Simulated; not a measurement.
# BaO3: one candidate of a structure search, part 3 of 3

Aim: relax a trial structure of BaO3 and see where it ends.

DFT PBE, scalar-relativistic, plane waves, PAW. Earlier steps stand in the parts before.

## Step 5: Relaxation on the finer mesh

The end of the coarse run is made exact in the group found at a tolerance of 0.06 Å and reduced to its primitive cell.

Contents of input.yaml:

```yaml
crystal:
  lattice:
    - [0.0, 3.1509882288, 3.1509882288]
    - [3.1509882288, 0.0, 3.1509882288]
    - [3.1509882288, 3.1509882288, 0.0]
  atoms:
    - { symbol: Ba, position: [0.0, 0.0, 0.0] }
    - { symbol: O, position: [0.25, 0.25, 0.25], spin: 1.45 }
    - { symbol: O, position: [0.75, 0.75, 0.75], spin: 1.45 }
    - { symbol: O, position: [0.5, 0.5, 0.5], spin: 1.45 }
basis:
  ecutwfc: 420
kpoints:
  mp_grid: { grid: [12, 12, 12] }
hamiltonian:
  xc: pbe
scf:
  occupations: { method: gaussian, width: 0.1 }
output:
  forces: true
  stress: true
  eigenvalues: true
  populations: true
  write_density: true
  write_potential: true
  elf: true
  volumetric_format: npy
magnetization:
  spin_polarized: true
relax:
  adjacent_minimum: "off"
  f_tol: 0.01
  max_steps: 80
  cell: { stress_tol: 0.05 }
```

Launch:

```
dft run input.yaml --threads 1 --pin off --max-ram 2560MiB --backend cpu --events-out ev --progress --plain --runs-dir out
```

The log of the run:

```text
Warning: RAYON_NUM_THREADS=1 ignored (pool sized by the plan → 1); use --threads N
Engine: dft, x86_64-unknown-linux-gnu
Pseudopotentials: kind: paw
Pseudopotential: Ba, paw, valence charge 10, recommended cutoff 420 eV (normal), Ba.paw
Pseudopotential: O, paw, valence charge 6, recommended cutoff 420 eV (normal), O.paw
Functional definition: PBE
  parameter kappa = 0.804
  parameter beta = 0.06672455060314922
  exchange = pbe_x(kappa = kappa, mu = beta*pi^2/3)
  correlation = pbe_c(beta = beta)
Crystal: 4 atoms, lattice volume = 62.571 Å³
Basis set: ecut = 420 eV, 1243 PW (Γ), exchange–correlation on 60×60×60 points (8 copies of the dense FFT grid, shifted against one another)
Bands: 21, of which v1, the nominal top of the filled ones, is band 14 counted from 1 (13 counted from 0)
Symmetry: 48 space group operations
Space group: Fm-3m (ITA 225), of the structure as read, at distance tolerance 4.0e-5 Å
Magnetic group: BNS 225.116 (UNI 1618), of the structure as read, at distance tolerance 4.0e-5 Å
k-points: 72 of 1728
Non-local potential: Ba, projectors of the file, l = 0: 3, l = 1: 2, l = 2: 2, l = 3: 2
Non-local potential: O, projectors of the file, l = 0: 2, l = 1: 2, l = 2: 1
PAW form: soft (Blöchl's): semilocal exchange-correlation on the pseudo side does not see the compensation charge
PAW one-centre angular grid: Ba, 194 points (default); XC on 64 Gauss nodes
PAW one-centre angular grid: O, 110 points (default); XC on 64 Gauss nodes
Initial density: superposition of atomic densities (chi_scale 0.1, normalization cell, long waves kept (reshape's long-wave potential 0.00 eV rms))
Starting moments: Σ|m| = 4.35 μB on 3 of 4 sites
Initial wavefunctions: pseudopotential atomic-orbital guess
Functional: x = pbe(κ = 0.804, μ = 0.2195149727645171), c = pbe(β = 0.06672455060314922)
SCF iter   1: F=—  HF=-7649.061436 eV  |F-HF|=—  |Δ(HF+E_count)|=         —  Δρ=9.18e-2 (↑4.80e-2 ↓9.18e-2)  dr2=1.46e1  dr2_m=8.99e-1  M=3.660 μB ∫|m|=3.755 μB  β_m=0.30  ethr=3.10e-3  ⟨swp⟩=10.2  Hψ=21196  notcnv=0
preconditioner: auto → Kerker (q_TF=auto, 2.386 Å⁻¹)  [metal: Δε(μ)=0.003 eV  Ē_g=12.692 eV  σ=0.100 eV  W_gap=0.02  n_scr=14 (ndim 8)  ℏωp=23.9 eV  f_vac=0.000  D(μ)=6.84/eV (n_scr^D=88)]
spin=Collinear: Kerker preconditioning applied to the charge; magnetization (m = ρ↑ − ρ↓) channel mixes plain (no charge-response kernel on spin).
SCF iter   2: F=—  HF=-7647.350735 eV  |F-HF|=—  |Δ(HF+E_count)|=    1.71e0  Δρ=3.47e-2 (↑2.84e-2 ↓3.47e-2)  dr2=3.08e0  dr2_m=3.06e-2  M=4.000 μB ∫|m|=4.050 μB  β_m=0.30  ethr=3.10e-3  ⟨swp⟩=3.1  Hψ=7369  notcnv=0  defer=243
SCF iter   3: F=—  HF=-7646.894148 eV  |F-HF|=—  |Δ(HF+E_count)|=   4.57e-1  Δρ=2.78e-2 (↑1.54e-2 ↓2.78e-2)  dr2=1.76e0  dr2_m=1.28e-1  M=4.000 μB ∫|m|=4.057 μB  β_m=0.30  ethr=3.10e-3  ⟨swp⟩=3.0  Hψ=5358  notcnv=0  defer=243
SCF iter   4: F=—  HF=-7646.474761 eV  |F-HF|=—  |Δ(HF+E_count)|=   4.19e-1  Δρ=1.57e-2 (↑1.57e-2 ↓1.31e-2)  dr2=4.25e-1  dr2_m=2.91e-2  M=4.000 μB ∫|m|=4.053 μB  β_m=0.30  ethr=3.10e-3  ⟨swp⟩=4.1  Hψ=6111  notcnv=0  defer=227
SCF iter   5: F=—  HF=-7646.435969 eV  |F-HF|=—  |Δ(HF+E_count)|=   3.88e-2  Δρ=3.71e-2 (↑9.44e-3 ↓3.71e-2)  dr2=1.53e0  dr2_m=1.31e-1  M=4.000 μB ∫|m|=4.052 μB  β_m=0.30  ethr=1.52e-3  ⟨swp⟩=3.3  Hψ=6865  notcnv=0  defer=217
SCF iter   6: F=—  HF=-7646.325510 eV  |F-HF|=—  |Δ(HF+E_count)|=   1.10e-1  Δρ=1.04e-2 (↑4.47e-3 ↓1.04e-2)  dr2=4.71e-2  dr2_m=2.71e-2  M=4.000 μB ∫|m|=4.055 μB  β_m=0.30  ethr=1.52e-3  ⟨swp⟩=2.2  Hψ=4580  notcnv=0  defer=218
SCF iter   7: F=—  HF=-7646.332987 eV  |F-HF|=—  |Δ(HF+E_count)|=   7.48e-3  Δρ=5.81e-3 (↑3.23e-3 ↓5.81e-3)  dr2=1.20e-2  dr2_m=1.02e-2  M=4.000 μB ∫|m|=4.058 μB  β_m=0.30  ethr=1.68e-4  ⟨swp⟩=1.0  Hψ=3696  notcnv=0  defer=217
Mixer restart at iter 7: flushing history
spin-set hold released at iteration 7 (site moments contracting): the magnetisation degrees of freedom join the quasi-Newton model from the next iteration; the mixer history was flushed
SCF iter   8: F=—  HF=-7646.335301 eV  |F-HF|=—  |Δ(HF+E_count)|=   2.31e-3  Δρ=2.77e-3 (↑2.77e-3 ↓2.36e-3)  dr2=2.33e-3  dr2_m=2.91e-3  M=4.000 μB ∫|m|=4.061 μB  β_m=0.38  ethr=4.29e-5  ⟨swp⟩=1.2  Hψ=3051  notcnv=0  defer=217
SCF iter   9: F=—  HF=-7646.337190 eV  |F-HF|=—  |Δ(HF+E_count)|=   1.89e-3  Δρ=3.56e-3 (↑1.82e-3 ↓3.56e-3)  dr2=6.19e-3  dr2_m=3.52e-3  M=4.000 μB ∫|m|=4.065 μB  β_m=0.52  ethr=8.31e-6  ⟨swp⟩=2.2  Hψ=3873  notcnv=0  defer=217
SCF iter  10: F=—  HF=-7646.338553 eV  |F-HF|=—  |Δ(HF+E_count)|=   1.36e-3  Δρ=5.45e-4 (↑5.45e-4 ↓4.99e-4)  dr2=1.16e-4  dr2_m=1.12e-4  M=4.000 μB ∫|m|=4.070 μB  β_m=0.76  ethr=8.31e-6  ⟨swp⟩=2.1  Hψ=4126  notcnv=0  defer=217
SCF iter  11: F=—  HF=-7646.338697 eV  |F-HF|=—  |Δ(HF+E_count)|=   1.44e-4  Δρ=1.46e-4 (↑7.80e-5 ↓1.46e-4)  dr2=1.51e-5  dr2_m=3.91e-6  M=4.000 μB ∫|m|=4.072 μB  β_m=0.86  ethr=4.13e-7  ⟨swp⟩=2.0  Hψ=4712  notcnv=0  defer=217
SCF iter  12: F=—  HF=-7646.338693 eV  |F-HF|=—  |Δ(HF+E_count)|=   3.87e-6  Δρ=8.56e-5 (↑1.55e-5 ↓8.56e-5)  dr2=6.93e-6  dr2_m=1.07e-6  M=4.000 μB ∫|m|=4.072 μB  β_m=0.93  ethr=5.41e-8  ⟨swp⟩=2.2  Hψ=4493  notcnv=0  defer=217
iter 13 did not close the SCF: its close was put off until two iterations running show no level that it waits for move by more than its bar (scf_convergence_deferred on its scf_iter line)
SCF iter  13: F=-7646.338693 eV  HF=-7646.338693 eV  |F-HF|=6.81e-9  |Δ(HF+E_count)|=   1.35e-7  Δρ=5.72e-6 (↑4.23e-6 ↓5.72e-6)  dr2=6.03e-8  dr2_m=2.59e-9  M=4.000 μB ∫|m|=4.072 μB  β_m=0.96  ethr=3.57e-10  ⟨swp⟩=15.0  Hψ=24383  notcnv=0
iter 14 did not close the SCF: its close was put off until two iterations running show no level that it waits for move by more than its bar (scf_convergence_deferred on its scf_iter line)
SCF iter  14: F=-7646.338693 eV  HF=-7646.338693 eV  |F-HF|=5.82e-8  |Δ(HF+E_count)|=   1.41e-8  Δρ=9.29e-6 (↑1.75e-6 ↓9.29e-6)  dr2=7.06e-8  dr2_m=1.31e-8  M=4.000 μB ∫|m|=4.072 μB  β_m=0.98  ethr=2.15e-10  ⟨swp⟩=5.2  Hψ=15552  notcnv=0
SCF iter  15: F=-7646.338693 eV  HF=-7646.338693 eV  |F-HF|=1.23e-9  |Δ(HF+E_count)|=   3.90e-9  Δρ=1.45e-6 (↑3.13e-7 ↓1.45e-6)  dr2=1.57e-9  dr2_m=3.40e-10  M=4.000 μB ∫|m|=4.072 μB  ethr=2.15e-10  ⟨swp⟩=5.6  Hψ=14654  notcnv=0
SCF 1 converged in 15 iterations: F = -7646.338693 eV  dr2 = 1.57e-9
relax step   1: F+E_penalty+E_count = -7646.33869273 eV  Δ(F+E_penalty+E_count) = +0.000e0 eV  max|allowed force component| = 1.272e-17 eV/Å  Δτ_max = 0.0000 Å  P = -0.046 GPa  Ω = 62.571 Å³  (15 SCF iters, dr2 threshold 1.00e-7 eV, accepted)
Initial density: handed on by an earlier stage of this run
Starting moments: Σ|m| = 4.35 μB on 3 of 4 sites; this step starts from the density that it was given
Initial wavefunctions: pseudopotential atomic-orbital guess (no wavefunctions were taken with the density)
iter 1 solved again at ethr=2.50e-6 eV; its pass at ethr=3.10e-3 eV (dr2=6.99e-4 eV) is discarded
SCF iter   1: F=—  HF=-7646.338693 eV  |F-HF|=—  |Δ(HF+E_count)|=         —  Δρ=1.66e-6 (↑4.26e-7 ↓1.66e-6)  dr2=1.97e-9  dr2_m=4.52e-10  M=4.000 μB ∫|m|=4.072 μB  β_m=0.30  ethr=2.50e-6  ⟨swp⟩=2.5  Hψ=24946  notcnv=0
eigensolver tolerance schedule: the retry pair's looser diagonalisation over-reported the residual by 354265.16 of it (diagonalisation noise at an unbounded share of the residual, at the tolerance the schedule requests for it); recorded, not acted on — ethr = c·dr2/N_el stays at c = 1.0e-1
preconditioner: auto → Kerker (q_TF=auto, 2.386 Å⁻¹)  [metal: Δε(μ)=0.003 eV  Ē_g=14.746 eV  σ=0.100 eV  W_gap=0.02  n_scr=14 (ndim 8)  ℏωp=24.8 eV  f_vac=0.000  D(μ)=2.97/eV (n_scr^D=26)]
spin=Collinear: Kerker preconditioning applied to the charge; magnetization (m = ρ↑ − ρ↓) channel mixes plain (no charge-response kernel on spin).
SCF iter   2: F=—  HF=-7646.338693 eV  |F-HF|=—  |Δ(HF+E_count)|=   4.57e-7  Δρ=4.93e-7 (↑4.93e-7 ↓4.75e-7)  dr2=6.18e-10  dr2_m=2.23e-11  M=4.000 μB ∫|m|=4.072 μB  β_m=0.26  ethr=7.05e-12  ⟨swp⟩=3.6  Hψ=7535  notcnv=0
SCF iter   3: F=—  HF=-7646.338693 eV  |F-HF|=—  |Δ(HF+E_count)|=  5.82e-11  Δρ=3.44e-7 (↑3.44e-7 ↓2.78e-7)  dr2=2.02e-10  dr2_m=2.13e-11  M=4.000 μB ∫|m|=4.072 μB  β_m=0.63  ethr=2.21e-12  ⟨swp⟩=1.0  Hψ=3024  notcnv=0
SCF iter   4: F=—  HF=-7646.338693 eV  |F-HF|=—  |Δ(HF+E_count)|=  3.27e-11  Δρ=1.78e-7 (↑1.61e-7 ↓1.78e-7)  dr2=1.12e-10  dr2_m=2.51e-12  M=4.000 μB ∫|m|=4.072 μB  β_m=0.74  ethr=1.00e-12  ⟨swp⟩=1.5  Hψ=3361  notcnv=0
SCF iter   5: F=-7646.338693 eV  HF=-7646.338693 eV  |F-HF|=2.73e-12  |Δ(HF+E_count)|=  1.64e-11  Δρ=8.50e-8 (↑4.06e-8 ↓8.50e-8)  dr2=8.90e-12  dr2_m=1.09e-12  M=4.000 μB ∫|m|=4.072 μB  ethr=1.00e-12  ⟨swp⟩=5.0  Hψ=14281  notcnv=0
SCF 2 converged in 5 iterations: F = -7646.338693 eV  dr2 = 8.90e-12
relax step   2: F+E_penalty+E_count = -7646.33869273 eV  Δ(F+E_penalty+E_count) = -1.158e-9 eV  max|allowed force component| = 2.082e-17 eV/Å  Δτ_max = 0.0000 Å  P = -0.046 GPa  Ω = 62.571 Å³  stress off target by 4.59e-2 GPa  SCF on the basis re-selected at this cell (its energy is not comparable with the rows above)  (5 SCF iters)
basis re-selected at this cell: Δ(F+E_penalty+E_count) = -1.158e-9 eV, ΔP = -0.000 GPa vs the last step (what re-selecting the basis moved, of the pressure what is left beyond the Pulay correction that the steps carried, after the strain that the cell walked since its last selection, with what the two solves' SCF thresholds leave and, on support functions, any second-order correction that the steps lacked; it is no measure of the basis error at this ecutwfc). This SCF's stress stands 4.59e-2 GPa from its target on what of the cell is left free (relax.cell.stress_tol is 5.00e-2 GPa) and its largest allowed force component is 2.08e-17 eV/Å (relax.f_tol is 1.00e-2 eV/Å): within both
SCF converged after 5 iterations
Magnetization: 4.0000 μB (16.0000 up, 12.0000 down)
Absolute magnetization: 4.0716 μB (∫|ρ↑−ρ↓|, with the PAW one-centre terms)
Spin contamination: 0.0254 ħ² per cell (⟨S²⟩ above its minimum at these occupations)
Per-site moments (μB) at R_I (Å): [(0.033125092300618025, 1.1256447894311947), (1.2067476695835346, 1.1256447894311947), (1.2067476695835342, 1.1256447894311947), (1.544955742529193, 1.1256447894311947)]
Free energy (F): -7646.338693 eV
Harris-Foulkes:  -7646.338693 eV  (|F-HF|=2.73e-12)
Internal energy: -7646.323840 eV  (E = F + TS)
E sigma→0 (E₀):  -7646.331267 eV
Entropy (-TS):   -0.014852 eV (-3.713 meV/atom)
Fermi energy:    5.622832 eV
--- Per-component energies (eV) ---
  E_band       = -68.650091
  E_kinetic    = 677.072166
  E_local      = -1132.657243  (includes V_loc(G=0)·N_el)
  E_nonlocal   = 204.832933
  E_hartree    = 366.599009
  E_xc         = -384.669610
  E_vxc        = -411.414637  (∫ρ·V_xc dr)
  E_paw        = -5697.135344  (= ΣΔE_a)
  E_vpaw       = -139.688070  (= ΣTr[D̂ρ^β])
  E_aug_tail   = 0.006764  (compensation charges beyond the density's cutoff)
  E_ewald      = -1680.372516
  E_smearing   = -0.014852  (= −TS)
  E_closure    = -0.000000  (closes the sum)
  Σ components = -7646.338693   (vs F -7646.338693, Δ=0.00e0)
--- Forces (eV/Å), atoms counted from 1 ---
  atom   1  Ba    -0.00000000    -0.00000000    -0.00000000
  atom   2  O      0.00000000     0.00000000     0.00000000
  atom   3  O      0.00000000    -0.00000000    -0.00000000
  atom   4  O      0.00000000    -0.00000000     0.00000000
  max |Σ_I F_I| component: 2.78e-17 eV/Å
--- Stress (GPa, compression-positive) ---
       -0.045925       0.000000      -0.000000
        0.000000      -0.045925       0.000000
        0.000000       0.000000      -0.045925
  P = ⅓ Tr σ = -0.0459 GPa (-0.459 kbar)
--- Band table (eV; the first three rows and the last of 144) ---
  k-point 0 ↑: bands = ["-18.7129", "-12.1657", "-11.1052", "-10.8978", "-3.7393", "-3.7393", "-3.7393", "2.5405", "2.5405", "2.5405", "2.6368", "2.6368", "2.6368", "4.6558", "4.6558", "4.6558", "12.8800", "12.8800", "13.8563", "15.6079", "15.6079"]
  k-point 1 ↑: bands = ["-18.7038", "-12.1674", "-11.1159", "-10.9193", "-3.7491", "-3.7491", "-3.7366", "2.3838", "2.4512", "2.4512", "2.7523", "2.7523", "2.9577", "4.5287", "4.6423", "4.6423", "12.9665", "12.9665", "14.0166", "15.5167", "15.6034"]
  k-point 2 ↑: bands = ["-18.6788", "-12.1700", "-11.1484", "-10.9782", "-3.7757", "-3.7757", "-3.7223", "2.3335", "2.3335", "2.3711", "2.9488", "2.9488", "3.4091", "4.2015", "4.5999", "4.5999", "13.2079", "13.2079", "14.4120", "15.3426", "15.5926"]
  k-point 71 ↓: bands = ["-18.5043", "-9.6454", "-9.6454", "-9.3019", "-3.9379", "-3.5785", "-3.5785", "3.4494", "4.8419", "4.8419", "5.2580", "5.7028", "5.8413", "6.3066", "6.3066", "6.5737", "13.7536", "14.5876", "14.5876", "14.7600", "16.0759"]
--- Relaxed structure (1 steps of the walk, 1 accepted, 1 SCFs on fresh bases) ---
  F+E_penalty+E_count = -7646.33869273 eV   max|allowed force component| = 2.082e-17 eV/Å   (the final SCF, on the basis selected at the relaxed cell)
  cell:  # Å, volume = 62.5706 Å³
    - [0.0, 3.1509882288, 3.1509882288]
    - [3.1509882288, 0.0, 3.1509882288]
    - [3.1509882288, 3.1509882288, 0.0]
  atoms:
    - { symbol: Ba, position: [0.0, 0.0, 0.0] }
    - { symbol: O, position: [0.24999999999999997, 0.24999999999999997, 0.24999999999999997] }
    - { symbol: O, position: [0.75, 0.75, 0.75] }
    - { symbol: O, position: [0.49999999999999994, 0.49999999999999994, 0.49999999999999994] }
--- Löwdin populations: 4 sites ---
  site symbol       q [e]    m [muB]
     0     Ba      8.2390     0.0164
     1      O      6.6039     1.2340
     2      O      6.6039     1.2340
     3      O      6.3376     1.5737
  spilling = 0.007701 (of n_electrons = 28.000000)
```

It took 28 s on 1 thread of Intel Xeon Platinum 8259CL at 2.50GHz (Skylake/Cascade Lake), shared host; peak memory 0.51 GiB.

Relaxation path:

| step | E - E(step 1) (eV/cell) | largest force component (eV/Å) | pressure (GPa) | volume (Å³) |
| --- | --- | --- | --- | --- |
| 1 | 0.0000 | 0.0000 | -0.05 | 62.57 |
| 2 | 0.0000 | 0.0000 | -0.05 | 62.57 |

Step 1 is the start. Step 2 repeats the geometry before it on a plane-wave basis chosen anew for that cell, so its energy need not be comparable with the rows above.

Lengths and angles in the start's conventional setting:

|  | before | after | change |
| --- | --- | --- | --- |
| a (Å) | 6.302 | 6.302 | 0.0 % |
| b (Å) | 6.302 | 6.302 | 0.0 % |
| c (Å) | 6.302 | 6.302 | 0.0 % |
| volume (Å³/atom) | 15.64 | 15.64 | 0.0 % |
| shortest distance (Å) | 2.729 | 2.729 | 0.0 % |
| space group (0.01 Å) | Fm-3m | Fm-3m | same |

Forces and stress were held to the start's 48 operations: a distortion of lower symmetry was not tested.

By site:

```
atom  moment in the atom's sphere (μB)  Löwdin electrons
 Ba1                              0.03              8.24
  O2                              1.21              6.60
  O3                              1.21              6.60
  O4                              1.54              6.34
```

The Löwdin counts miss 0.22 of the 28 electrons, which the atomic orbitals do not span, so they are no charges.

Axes a, b and c in the maps are those of this run's conventional cell (a, b, c = 6.302, 6.302, 6.302 Å).

Density in a lattice plane of the grid's cell (edges 6.30 and 6.30 Å, at 0.000 of the third edge), which holds Ba and O.

Values in e/Å³, 12 rows by 12 columns:
```
1.22 1.29 0.42 0.07 0.13 0.92 2.69 0.92 0.13 0.07 0.42 1.29
0.67 0.42 0.13 0.05 0.06 0.13 0.22 0.13 0.06 0.05 0.13 0.42
0.09 0.07 0.05 0.05 0.05 0.07 0.09 0.07 0.05 0.05 0.05 0.07
0.22 0.13 0.06 0.05 0.13 0.42 0.67 0.42 0.13 0.05 0.06 0.13
2.69 0.92 0.13 0.07 0.42 1.29 1.22 1.29 0.42 0.07 0.13 0.92
7.35 2.69 0.22 0.09 0.67 1.22 0.19 1.22 0.67 0.09 0.22 2.69
2.69 0.92 0.13 0.07 0.42 1.29 1.22 1.29 0.42 0.07 0.13 0.92
0.22 0.13 0.06 0.05 0.13 0.42 0.67 0.42 0.13 0.05 0.06 0.13
0.09 0.07 0.05 0.05 0.05 0.07 0.09 0.07 0.05 0.05 0.05 0.07
0.67 0.42 0.13 0.05 0.06 0.13 0.22 0.13 0.06 0.05 0.13 0.42
1.22 1.29 0.42 0.07 0.13 0.92 2.69 0.92 0.13 0.07 0.42 1.29
0.19 1.22 0.67 0.09 0.22 2.69 7.35 2.69 0.22 0.09 0.67 1.22
```
Columns run along the first of these edges and rows up along the second, over one cell in 12 and 12 even steps from the bottom left corner. Atoms in the plane (fractional): Ba at (0.00, 0.00), Ba at (0.50, 0.50), O at (0.00, 0.50), O at (0.50, 0.00).

ELF in the same plane.

Ten even steps from '0' (0.03) to '9' (0.88):
```
137983003898789830038973
899961001589998510016999
998620000145654100002689
653100000000100000000135
000000000000000000000000
100000000135653100000000
654100002689998620000145
998510016999899961001589
789830038973137983003898
369840049950005994004896
789830038973137983003898
998510016999899961001589
654100002689998620000145
100000000135653100000000
000000000000000000000000
653100000000100000000135
998620000145654100002689
899961001589998510016999
137983003898789830038973
005994004896369840049950
```
Columns run along the first of these edges and rows up along the second, over one cell in 24 and 20 even steps from the bottom left corner. Atoms in the plane (fractional): Ba at (0.00, 0.00), Ba at (0.50, 0.50), O at (0.00, 0.50), O at (0.50, 0.00).

Both are smooth fields of the valence electrons: close to the nuclei they are not physical.

Spin density (up less down) in a lattice plane of the grid's cell (edges 6.30 and 6.30 Å, at 0.000 of the third edge), which holds Ba and O.

Values in e/Å³, 12 rows by 12 columns:
```
0.01 0.01 0.00 0.00 0.02 0.23 0.79 0.23 0.02 0.00 0.00 0.01
0.01 0.00 0.00 0.00 0.00 0.02 0.04 0.02 0.00 0.00 0.00 0.00
0.00 0.00 0.00 0.00 0.00 0.00 0.00 0.00 0.00 0.00 0.00 0.00
0.04 0.02 0.00 0.00 0.00 0.00 0.01 0.00 0.00 0.00 0.00 0.02
0.79 0.23 0.02 0.00 0.00 0.01 0.01 0.01 0.00 0.00 0.02 0.23
2.11 0.79 0.04 0.00 0.01 0.01 0.00 0.01 0.01 0.00 0.04 0.79
0.79 0.23 0.02 0.00 0.00 0.01 0.01 0.01 0.00 0.00 0.02 0.23
0.04 0.02 0.00 0.00 0.00 0.00 0.01 0.00 0.00 0.00 0.00 0.02
0.00 0.00 0.00 0.00 0.00 0.00 0.00 0.00 0.00 0.00 0.00 0.00
0.01 0.00 0.00 0.00 0.00 0.02 0.04 0.02 0.00 0.00 0.00 0.00
0.01 0.01 0.00 0.00 0.02 0.23 0.79 0.23 0.02 0.00 0.00 0.01
0.00 0.01 0.01 0.00 0.04 0.79 2.11 0.79 0.04 0.00 0.01 0.01
```
Columns run along the first of these edges and rows up along the second, over one cell in 12 and 12 even steps from the bottom left corner. Atoms in the plane (fractional): Ba at (0.00, 0.00), Ba at (0.50, 0.50), O at (0.00, 0.50), O at (0.50, 0.00).

The highest ELF values outside the cores: 0.84 in the shell around O, 0.6 Å from O.

## Step 6: The same system, input altered

input.yaml: that of step 5 with these lines changed.

```diff
@@ -16,19 +16,11 @@
   xc: pbe
+  hubbard: { sites: [{ species: Ba, l: f, u_eff: 4.0 }] }
 scf:
   occupations: { method: gaussian, width: 0.1 }
+  max_iter: 50
 output:
   forces: true
+  eigenvalues: true
   stress: true
-  eigenvalues: true
-  populations: true
-  write_density: true
-  write_potential: true
-  elf: true
-  volumetric_format: npy
 magnetization:
   spin_polarized: true
-relax:
-  adjacent_minimum: "off"
-  f_tol: 0.01
-  max_steps: 80
-  cell: { stress_tol: 0.05 }
```

Launch:

```
dft run input.yaml --threads 1 --pin off --max-ram 2560MiB --backend cpu --events-out ev --progress --plain --runs-dir out
```

The log of the run:

```text
Error: inconsistent input (hamiltonian.hubbard.sites[].l, hamiltonian.hubbard.sites[].shell): the file of Ba doesn't list 4f, and it can't be added: PBE doesn't bind the shell 4f of the free atom, whose level lies at +0.87 eV. Type an atom or ion with it (hamiltonian.pseudopotentials.projection_atoms), take another file or name another shell
```

Wall time 0.21 s (1 thread of Intel Xeon Platinum 8259CL at 2.50GHz (Skylake/Cascade Lake), shared host); peak memory 0.095 GiB.

## Step 7: Reading the log

The run ended at the input check. The line that matters: «inconsistent input (hamiltonian.hubbard.sites[].l, hamiltonian.hubbard.sites[].shell): the file of Ba doesn't list 4f, and it can't be added: PBE doesn't bind the shell 4f of the free atom, whose level lies at +0.87 eV ...»

The suspect setting: hamiltonian.hubbard.sites is [{species: Ba, l: f, u_eff: 4.0}]. There is no such shell to put a U on.

The cure: delete hamiltonian.hubbard.sites.

## Step 8: Outcome

This closing draws on all 3 parts. Changes of volume or cell count from the first structure of part 1.

| quantity | value |
| --- | --- |
| symmetry at the end (tolerance 0.05 Å) | space group Fm-3m (No. 225) |
| conventional cell | a = 6.302 Å, b = 6.302 Å, c = 6.302 Å, α = 90.00°, β = 90.00°, γ = 90.00° |
| volume | 15.64 Å³/atom |
| energy over the elements (uncorrected; H, N, O, F and Cl as molecules) | -0.47 eV/atom |
| gap on the mesh | none (metal) |
| total moment | 4.00 μB/cell |

The space group Fm-3m (No. 225) is kept, and the volume per atom grows by 20.3 % from the first guess. It lies below the elements, which doesn't yet make it stable: competing phases were not computed in this session. No finished test with a distortion of lower symmetry is shown, so the end may be a saddle point. Other magnetic orders were not searched.
